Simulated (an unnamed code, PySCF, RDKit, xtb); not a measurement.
# C5H12OS: ranking a sample of isomers, part 2 of 2

A sample of isomers of C5H12OS is drawn. Aim: find which of them has the lowest free energy at 298.15 K, then its properties. The sample is small against all isomers, and the most stable one of this formula need not be in it.

xtb, the unnamed code and PySCF; isolated molecules.

## 11. c140a at CCSD(T)/def2-SVP

Contents of input.yaml:

```yaml
basis:
  gaussian: {orbitals: def2-SVP}
crystal:
  periodic: [false, false, false]
  atoms:
    - symbol: C
      position_ang: [0.875441, -1.115281, 1.931967]
    - symbol: C
      position_ang: [0.704493, 0.800142, -0.213989]
    - symbol: C
      position_ang: [2.079196, 0.492765, -0.811032]
    - symbol: C
      position_ang: [0.744478, 1.979381, 0.769773]
    - symbol: C
      position_ang: [-0.599037, 2.436578, 1.349558]
    - symbol: O
      position_ang: [-1.143578, 1.565108, 2.313839]
    - symbol: S
      position_ang: [-0.112024, -0.734981, 0.444534]
    - symbol: H
      position_ang: [0.720184, -0.353708, 2.709044]
    - symbol: H
      position_ang: [0.506611, -2.083526, 2.300011]
    - symbol: H
      position_ang: [1.944880, -1.217537, 1.697490]
    - symbol: H
      position_ang: [0.013660, 1.059560, -1.035780]
    - symbol: H
      position_ang: [2.486616, 1.384209, -1.317299]
    - symbol: H
      position_ang: [2.019865, -0.325454, -1.543693]
    - symbol: H
      position_ang: [2.801804, 0.202189, -0.031369]
    - symbol: H
      position_ang: [1.434149, 1.754488, 1.602258]
    - symbol: H
      position_ang: [1.192237, 2.833861, 0.229078]
    - symbol: H
      position_ang: [-0.452198, 3.406419, 1.852989]
    - symbol: H
      position_ang: [-1.311255, 2.620982, 0.516083]
    - symbol: H
      position_ang: [-1.310039, 0.720396, 1.860370]
correlation: {method: ccsd_t, frozen_orbitals: {O: 1, S: 5, C: 1, H: 0}}
```

Run with:

```console
$ dft run input.yaml --threads 4 --pin off --max-ram 7830MiB --events-out events.jsonl --progress --plain --runs-dir runs
```

What it wrote, shortened:

```text
Warning: RAYON_NUM_THREADS=4 ignored (pool sized by the plan → 4); use --threads N
Functional definition: HF
  name "HF"
[...]
1648 factors; integrals over basis functions are off by at most 1.4e-3 eV
[...]
mean field -18187.60201749 eV, -668.3820461434 hartree, gradient 2.7e-6 eV, S^2 0.000000; 0 other end points of the search recorded, 0 dependent functions left out
11 core orbitals not correlated: weight in the atoms' cores, before any rotation towards them, 1.000 or more for the frozen orbitals, at most 0.000 for the correlated occupied ones
reference -18187.60201749 eV, -668.3820461434 hartree; 22, 22 occupied and 129, 129 virtual orbitals, 1648 factors
second order -28.42418462 eV of doubles, -0.00000000 eV of singles
cycle   1  -29.79537457 eV  change    -1.4e0 eV  update   1.1e-1
[...]
cycle   8  -30.68580257 eV  change    3.7e-5 eV  update   4.5e-5
perturbative correction -0.93005422 eV, -0.0341788621 hartree
Total energy: -18219.21787428 eV, -669.5439074504 hartree
```

Run time: 57 s. Hardware: 4 threads of Arm Neoverse V1, shared host; peak memory 1.8 GiB.

## 12. Free energies and the winner

Energies in kcal/mol from c468b; G adds the thermal terms to the CCSD(T)/def2-SVP + MP2/def2-TZVPP - MP2/def2-SVP energy. The columns left of the relaxed level are at the tight-binding geometries.

| label | SMILES | spin | GFN2-xTB | HF/STO-3G | r2SCAN-D4/def2-SVP | B3LYP/def2-SVP | HF/def2-SVP | MP2/def2-SVP | CCSD(T)/def2-SVP + MP2/def2-TZVPP - MP2/def2-SVP | G | share at equilibrium | T1 |
| --- | --- | --- | --- | --- | --- | --- | --- | --- | --- | --- | --- | --- |
| c468b | CC(C)(CO)CS | singlet | 0.0 | 0.0 | 0.0 | 0.0 | 0.0 | 0.0 | 0.0 | 0.0 | 99.8 % | 0.009 |
| c140a | CS[C@H](C)CCO | singlet | 4.4 | -2.7 | 3.0 | 1.1 | 2.6 | 5.1 | 3.3 | 3.9 | 0.1 % | 0.009 |
| c916c | CSC[C@H](C)CO | singlet | 5.4 | -2.7 | 5.8 | 3.5 | 2.9 | 6.7 | 3.9 | 4.2 | 0.1 % | 0.009 |
| c191a | COCC(C)(C)S | singlet | 1.5 | -2.9 | 7.2 | 5.5 | 3.9 | 8.4 | 8.8 | 7.7 | < 0.1 % | 0.009 |
| c678a | CCO[C@H](C)SC | singlet | 1.8 | -9.8 | 6.2 | 2.8 | 3.8 | 10.7 | 8.5 | 8.0 | < 0.1 % | 0.010 |

Lowest found: c468b, `CC(C)(CO)CS`, a singlet. Some bond lengths: C1–C2 1.541 Å, C2–C3 1.536 Å, C2–C4 1.553 Å, C2–C5 1.548 Å, C4–O6 1.405 Å, C5–S7 1.847 Å, C1–H8 1.103 Å, C1–H9 1.102 Å, C1–H10 1.102 Å, C3–H11 1.102 Å, C3–H12 1.103 Å, C3–H13 1.099 Å, C4–H14 1.112 Å, C4–H15 1.103 Å, O6–H16 0.972 Å, C5–H17 1.101 Å. Some angles: C1–C2–C3 109.8°, C1–C2–C4 107.9°, C1–C2–C5 106.3°, C3–C2–C4 110.0°, C3–C2–C5 111.1°, C4–C2–C5 111.6°, C2–C4–O6 115.3°, C2–C5–S7 118.6°, C2–C1–H8 111.5°, C2–C1–H9 111.3°.

```xyz
19

C     0.9380   -1.7938    0.0230
C    -0.1373   -1.1347    0.9091
C     0.1506   -1.4354    2.3878
C    -1.5148   -1.7267    0.5062
C    -0.0645    0.3856    0.6246
O    -2.5698   -1.4480    1.3907
S    -1.3249    1.4923    1.3980
H     0.7277   -1.6416   -1.0490
H     1.9379   -1.3789    0.2297
H     0.9829   -2.8793    0.2058
H     0.1905   -2.5230    2.5600
H     1.1176   -1.0081    2.7019
H    -0.6429   -1.0391    3.0370
H    -1.7467   -1.4004   -0.5312
H    -1.4215   -2.8255    0.4731
H    -2.6574   -0.4813    1.4404
H     0.9316    0.7748    0.8865
H    -0.2046    0.5680   -0.4530
H    -0.9374    1.3332    2.6845
```

## 13. Density, orbitals and dipole (PBE0/def2-SVPD)

Contents of input.yaml:

```yaml
basis:
  gaussian: {orbitals: def2-SVPD}
crystal:
  periodic: [false, false, false]
  atoms:
    - {symbol: C, position_ang: [0.938044, -1.793827, 0.023006]}
    - {symbol: C, position_ang: [-0.137257, -1.134690, 0.909127]}
    - {symbol: C, position_ang: [0.150578, -1.435439, 2.387811]}
    - {symbol: C, position_ang: [-1.514796, -1.726659, 0.506237]}
    - {symbol: C, position_ang: [-0.064521, 0.385565, 0.624636]}
    - {symbol: O, position_ang: [-2.569781, -1.447965, 1.390728]}
    - {symbol: S, position_ang: [-1.324855, 1.492335, 1.398002]}
    - {symbol: H, position_ang: [0.727674, -1.641630, -1.048984]}
    - {symbol: H, position_ang: [1.937868, -1.378877, 0.229721]}
    - {symbol: H, position_ang: [0.982877, -2.879343, 0.205824]}
    - {symbol: H, position_ang: [0.190535, -2.522954, 2.559999]}
    - {symbol: H, position_ang: [1.117584, -1.008146, 2.701930]}
    - {symbol: H, position_ang: [-0.642882, -1.039096, 3.036957]}
    - {symbol: H, position_ang: [-1.746680, -1.400426, -0.531228]}
    - {symbol: H, position_ang: [-1.421487, -2.825540, 0.473083]}
    - {symbol: H, position_ang: [-2.657361, -0.481259, 1.440360]}
    - {symbol: H, position_ang: [0.931626, 0.774796, 0.886542]}
    - {symbol: H, position_ang: [-0.204613, 0.567983, -0.453029]}
    - {symbol: H, position_ang: [-0.937369, 1.333222, 2.684495]}
hamiltonian: {xc: {name: PBE0}}
output: {forces: true, orbitals: {seedname: orbitals}}
```

Run with:

```console
$ dft run input.yaml --threads 4 --pin off --max-ram 7830MiB --events-out events.jsonl --progress --plain --runs-dir runs
```

What it wrote, shortened:

```text
Warning: RAYON_NUM_THREADS=4 ignored (pool sized by the plan → 4); use --threads N
Functional definition: PBE0
  name "PBE0"
[...]
2073 factors; their error is unknown
[...]
mean field -18242.91337391 eV, -670.4147010006 hartree, gradient 3.4e-5 eV, S^2 0.000000; 0 other end points of the search recorded, 0 dependent functions left out
[...]
reference -18242.91342168 eV, -670.4147027558 hartree; 33, 33 occupied and 213, 213 virtual orbitals, 2073 factors
[...]
Atom 14 at    -1.421487    -2.825540     0.473083 Å, force    -0.019519     0.099161     0.030322 eV/Å
Atom 15 at    -2.657361    -0.481259     1.440360 Å, force    -0.003762    -0.198426     0.053857 eV/Å
Atom 16 at     0.931626     0.774796     0.886542 Å, force    -0.082208    -0.029627     0.009440 eV/Å
Atom 17 at    -0.204613     0.567983    -0.453029 Å, force     0.001888    -0.030920     0.054749 eV/Å
Atom 18 at    -0.937369     1.333222     2.684495 Å, force    -0.020610     0.003077    -0.057862 eV/Å
Dipole moment:     0.512881     0.042020    -0.109223 e Å
```

It took 9.6 s on 4 threads of Arm Neoverse V1, shared host; peak memory 0.98 GiB.

## 14. Electronic excitations (TD-PBE0/def2-SVPD)

An in-house driver calls PySCF's response routines at TD-PBE0/def2-SVPD; it has no typed input.

What it wrote:

```text
coarse grid: 15584 points
cycle   1  E = -670.2478451884  dE =  4.505e-01  |g| = 6.195e-01  |ddm| = 8.741e+00
cycle   2  E = -670.1715964468  dE =  7.625e-02  |g| = 8.962e-01  |ddm| = 2.603e+00
cycle   3  E = -670.3298424821  dE = -1.582e-01  |g| = 8.765e-02  |ddm| = 1.164e+00
cycle   4  E = -670.3313253029  dE = -1.483e-03  |g| = 3.279e-02  |ddm| = 2.610e-01
cycle   5  E = -670.3315856329  dE = -2.603e-04  |g| = 7.590e-03  |ddm| = 1.062e-01
cycle   6  E = -670.3315993588  dE = -1.373e-05  |g| = 2.577e-03  |ddm| = 2.722e-02
cycle   7  E = -670.3316010568  dE = -1.698e-06  |g| = 4.932e-04  |ddm| = 6.858e-03
final grid: 143464 points
cycle   8  E = -670.4147429780  dE = -8.252e-05  |g| = 1.001e-02  |ddm| = 4.404e-01
cycle   9  E = -670.4147237263  dE =  1.925e-05  |g| = 1.356e-02  |ddm| = 7.219e-02
cycle  10  E = -670.4147670220  dE = -4.330e-05  |g| = 1.364e-03  |ddm| = 2.846e-02
cycle  11  E = -670.4147674251  dE = -4.031e-07  |g| = 3.436e-04  |ddm| = 3.600e-03
cycle  12  E = -670.4147674512  dE = -2.606e-08  |g| = 7.332e-05  |ddm| = 1.436e-03
cycle  13  E = -670.4147674524  dE = -1.195e-09  |g| = 3.457e-05  |ddm| = 3.831e-04
cycle  14  E = -670.4147674527  dE = -2.601e-10  |g| = 4.547e-06  |ddm| = 8.903e-05
converged SCF energy = -670.4147674527

Static polarisability (au): isotropic 88.658, principal 81.245 84.571 100.157

Singlet excitations
state   eV       nm        f      main configurations
  1   5.6889    217.9   0.00322   H->L 0.86, H->L+2 0.08
  2   6.2031    199.9   0.02775   H->L+1 0.92
  3   6.7200    184.5   0.00177   H-1->L 0.90
  4   6.9828    177.6   0.00621   H->L+2 0.67
  5   7.1239    174.0   0.00767   H-1->L+1 0.91
  6   7.2529    170.9   0.02059   H->L+3 0.85
  7   7.4681    166.0   0.05497   H->L+4 0.78, H->L+2 0.11
  8   7.6610    161.8   0.01414   H-1->L+2 0.76

Triplet excitations (Tamm-Dancoff, eV): 5.2548 5.7376 6.6127
```

The roots found:

| excited state | energy (eV) | strength |
| --- | --- | --- |
| 1 | 5.689 | 0.0032 |
| 2 | 6.203 | 0.0278 |
| 3 | 6.720 | 0.0018 |
| 4 | 6.983 | 0.0062 |
| 5 | 7.124 | 0.0077 |
| 6 | 7.253 | 0.0206 |
| 7 | 7.468 | 0.0550 |
| 8 | 7.661 | 0.0141 |

## 15. NMR shieldings (GIAO PBE0/pcSseg-1)

An in-house driver calls PySCF's response routines at GIAO PBE0/pcSseg-1; it has no typed input.

What it wrote:

```text
coarse grid: 15584 points
cycle   1  E = -670.5138797454  dE =  5.140e-01  |g| = 6.549e-01  |ddm| = 3.666e+00
cycle   2  E = -670.4547932166  dE =  5.909e-02  |g| = 8.856e-01  |ddm| = 1.463e+00
cycle   3  E = -670.6005309899  dE = -1.457e-01  |g| = 8.242e-02  |ddm| = 9.496e-01
cycle   4  E = -670.6017595018  dE = -1.229e-03  |g| = 3.319e-02  |ddm| = 1.009e-01
cycle   5  E = -670.6020079154  dE = -2.484e-04  |g| = 7.127e-03  |ddm| = 3.832e-02
cycle   6  E = -670.6020192395  dE = -1.132e-05  |g| = 2.772e-03  |ddm| = 1.177e-02
cycle   7  E = -670.6020209604  dE = -1.721e-06  |g| = 5.153e-04  |ddm| = 3.332e-03
final grid: 143464 points
cycle   8  E = -670.6594062546  dE = -6.037e-05  |g| = 1.066e-02  |ddm| = 4.664e-02
cycle   9  E = -670.6593844395  dE =  2.182e-05  |g| = 1.457e-02  |ddm| = 2.288e-02
cycle  10  E = -670.6594319091  dE = -4.747e-05  |g| = 1.290e-03  |ddm| = 1.448e-02
cycle  11  E = -670.6594322500  dE = -3.410e-07  |g| = 2.853e-04  |ddm| = 1.539e-03
cycle  12  E = -670.6594322673  dE = -1.729e-08  |g| = 5.065e-05  |ddm| = 2.977e-04
cycle  13  E = -670.6594322679  dE = -5.339e-10  |g| = 2.344e-05  |ddm| = 8.733e-05
converged SCF energy = -670.6594322679

GIAO shielding tensors (ppm)
atom      isotropic    diamagn.    paramagn.     s11        s22        s33       span
  0 C      155.544     248.760     -93.216    134.905    143.885    187.842     52.937
  1 C      146.722     246.391     -99.669    142.892    147.531    149.743      6.851
  2 C      162.526     246.670     -84.144    144.552    160.298    182.727     38.175
  3 C      107.397     245.890    -138.493     77.149    103.878    141.164     64.014
  4 C      139.244     250.960    -111.717    116.371    133.678    167.681     51.310
  5 O      290.205     388.042     -97.837    243.635    286.200    340.781     97.147
  6 S      613.558    1056.565    -443.007    518.490    551.003    771.181    252.691
  7 H       30.578      31.431      -0.853     26.646     28.149     36.939     10.294
  8 H       30.492      31.467      -0.975     26.785     28.017     36.674      9.888
  9 H       30.524      31.370      -0.846     26.335     27.861     37.377     11.042
 10 H       30.447      29.786       0.661     26.555     27.437     37.350     10.795
 11 H       30.889      30.466       0.423     27.373     28.290     37.003      9.630
 12 H       29.294      30.662      -1.368     25.367     28.958     33.558      8.192
 13 H       27.531      30.823      -3.292     23.379     28.212     31.003      7.625
 14 H       27.996      30.992      -2.996     22.493     29.170     32.325      9.832
 15 H       28.470      32.174      -3.704     16.338     26.997     42.075     25.736
 16 H       28.792      33.253      -4.461     22.180     30.006     34.188     12.008
 17 H       29.204      32.721      -3.517     23.297     30.066     34.248     10.951
 18 H       29.321      30.725      -1.404     21.905     28.562     37.497     15.592
```

Isotropic shieldings, averaged over atoms that the bond graph makes equivalent (absolute, not shifts):

| atoms | shielding (ppm) |
| --- | --- |
| C1, C3 | 159.0 |
| C2 | 146.7 |
| C4 | 107.4 |
| C5 | 139.2 |
| O6 | 290.2 |
| S7 | 613.6 |
| H8, H9, H10, H11, H12, H13 | 30.37 |
| H14, H15 | 27.76 |
| H16 | 28.47 |
| H17, H18 | 29.00 |
| H19 | 29.32 |

## 16. The cation at the same geometry (PBE0/def2-SVPD)

Changes to input.yaml since step 13:

```diff
@@ -1,3 +1 @@
-basis:
-  gaussian: {orbitals: def2-SVPD}
 crystal:
@@ -24,3 +22,6 @@
     - {symbol: H, position_ang: [-0.937369, 1.333222, 2.684495]}
-hamiltonian: {xc: {name: PBE0}}
-output: {forces: true, orbitals: {seedname: orbitals}}
+basis:
+  gaussian: {orbitals: def2-SVPD}
+total_charge: 1
+magnetization: {spin_polarized: true, initial_magnetization: 1}
+hamiltonian: {xc: pbe0}
```

Run with:

```console
$ dft run input.yaml --threads 4 --pin off --max-ram 7830MiB --events-out events.jsonl --progress --plain --runs-dir runs
```

What it wrote, shortened:

```text
Warning: RAYON_NUM_THREADS=4 ignored (pool sized by the plan → 4); use --threads N
Functional definition: PBE0
  name "PBE0"
[...]
2073 factors; their error is unknown
[...]
mean field -18233.82858946 eV, -670.0808413298 hartree, gradient 4.9e-6 eV, S^2 0.756001; 2 other end points of the search recorded, 0 dependent functions left out
reference -18233.82863877 eV, -670.0808431418 hartree; 33, 32 occupied and 213, 214 virtual orbitals, 2073 factors
Total energy: -18233.82863877 eV, -670.0808431418 hartree
```

Run time: 16 s. Hardware: 4 threads of Arm Neoverse V1, shared host; peak memory 1.2 GiB.

Difference from the parent: 9.08 eV.

## 17. The anion at the same geometry (PBE0/def2-SVPD)

Changes to input.yaml since step 16:

```diff
@@ -23,5 +23,11 @@
 basis:
-  gaussian: {orbitals: def2-SVPD}
-total_charge: 1
-magnetization: {spin_polarized: true, initial_magnetization: 1}
-hamiltonian: {xc: pbe0}
+  gaussian:
+    orbitals: def2-SVPD
+total_charge: -1
+magnetization:
+  spin_polarized: true
+  initial_magnetization: 1
+hamiltonian:
+  xc: pbe0
+scf:
+  lower_state_search: "off"
```

Run with:

```console
$ dft run input.yaml --threads 4 --pin off --max-ram 7830MiB --events-out events.jsonl --progress --plain --runs-dir runs
```

What it wrote, shortened:

```text
Warning: RAYON_NUM_THREADS=4 ignored (pool sized by the plan → 4); use --threads N
Functional definition: PBE0
  name "PBE0"
[...]
2073 factors; their error is unknown
[...]
mean field -18241.64154889 eV, -670.3679622928 hartree, gradient 2.8e-6 eV, S^2 0.750929; 0 other end points of the search recorded, 0 dependent functions left out
reference -18241.64159425 eV, -670.3679639599 hartree; 34, 33 occupied and 212, 213 virtual orbitals, 2073 factors
Total energy: -18241.64159425 eV, -670.3679639599 hartree
Checks for a lower state left out: stability, starts, cluster_reference, orbital_swaps, neighbouring_geometries, increment
```

It took 13 s on 4 threads of Arm Neoverse V1, shared host; peak memory 1.2 GiB.

Parent less the species with the added electron: -1.27 eV. The extra electron isn't bound at this geometry, so the number measures the basis, not the molecule.

## 18. The triplet at the same geometry (PBE0/def2-SVPD)

Changes to input.yaml since step 17:

```diff
@@ -23,11 +23,4 @@
 basis:
-  gaussian:
-    orbitals: def2-SVPD
-total_charge: -1
-magnetization:
-  spin_polarized: true
-  initial_magnetization: 1
-hamiltonian:
-  xc: pbe0
-scf:
-  lower_state_search: "off"
+  gaussian: {orbitals: def2-SVPD}
+magnetization: {spin_polarized: true, initial_magnetization: 2}
+hamiltonian: {xc: {name: PBE0}}
```

Run with:

```console
$ dft run input.yaml --threads 4 --pin off --max-ram 7830MiB --events-out events.jsonl --progress --plain --runs-dir runs
```

What it wrote, shortened:

```text
Warning: RAYON_NUM_THREADS=4 ignored (pool sized by the plan → 4); use --threads N
Functional definition: PBE0
  name "PBE0"
[...]
2073 factors; their error is unknown
[...]
mean field -18237.60135112 eV, -670.2194877636 hartree, gradient 9.2e-6 eV, S^2 2.005574; 2 other end points of the search recorded, 0 dependent functions left out
reference -18237.60140367 eV, -670.2194896947 hartree; 34, 32 occupied and 212, 214 virtual orbitals, 2073 factors
Total energy: -18237.60140367 eV, -670.2194896947 hartree
```

It took 20 s on 4 threads of Arm Neoverse V1, shared host; peak memory 1.2 GiB.

It lies 5.31 eV above the singlet.

## 19. Outcome

This closing draws on all 2 parts.

| quantity | value |
| --- | --- |
| lowest structure found | CC(C)(CO)CS, singlet |
| next finalist | CS[C@H](C)CCO, singlet, 3.9 kcal/mol higher in G |
| share at equilibrium, among the finalists | 99.8 % |
| funnel | 56 starts, 56 minima at GFN2-xTB, 18 screening runs, 6 relaxed, 5 ranked |
| dipole moment (PBE0/def2-SVPD) | 2.53 D |
| HOMO energy (PBE0/def2-SVPD) | -7.14 eV |
| LUMO energy (PBE0/def2-SVPD) | 0.04 eV |
| HOMO–LUMO gap (PBE0/def2-SVPD) | 7.17 eV |
| lowest excitation (TD-PBE0/def2-SVPD) | 5.69 eV (f = 0.003) |
| strongest of the states computed, same level | 7.47 eV (f = 0.055) |
| lowest triplet excitation, same level, Tamm-Dancoff | 5.25 eV |
| vertical ionisation energy | 9.08 eV |
| vertical electron affinity | -1.27 eV (unbound: the value depends on the basis) |
| vertical triplet less singlet | +5.31 eV |

The search ends on `CC(C)(CO)CS`. Among the finalists first place is clear (3.9 kcal/mol); structures outside the list aren't covered. GFN2-xTB, r2SCAN-D4/def2-SVP, B3LYP/def2-SVP, HF/def2-SVP and MP2/def2-SVP already put its bonding pattern lowest among the structures in one piece; HF/STO-3G favours the singlet CCO[C@H](C)SC. 40 minima inside the window were never screened. Lowest found is not proven lowest: the search is finite, and each finalist counts with one conformer. Only 14 drawn patterns were tried, so whole families of isomers are missing, and the result ranks this sample alone.
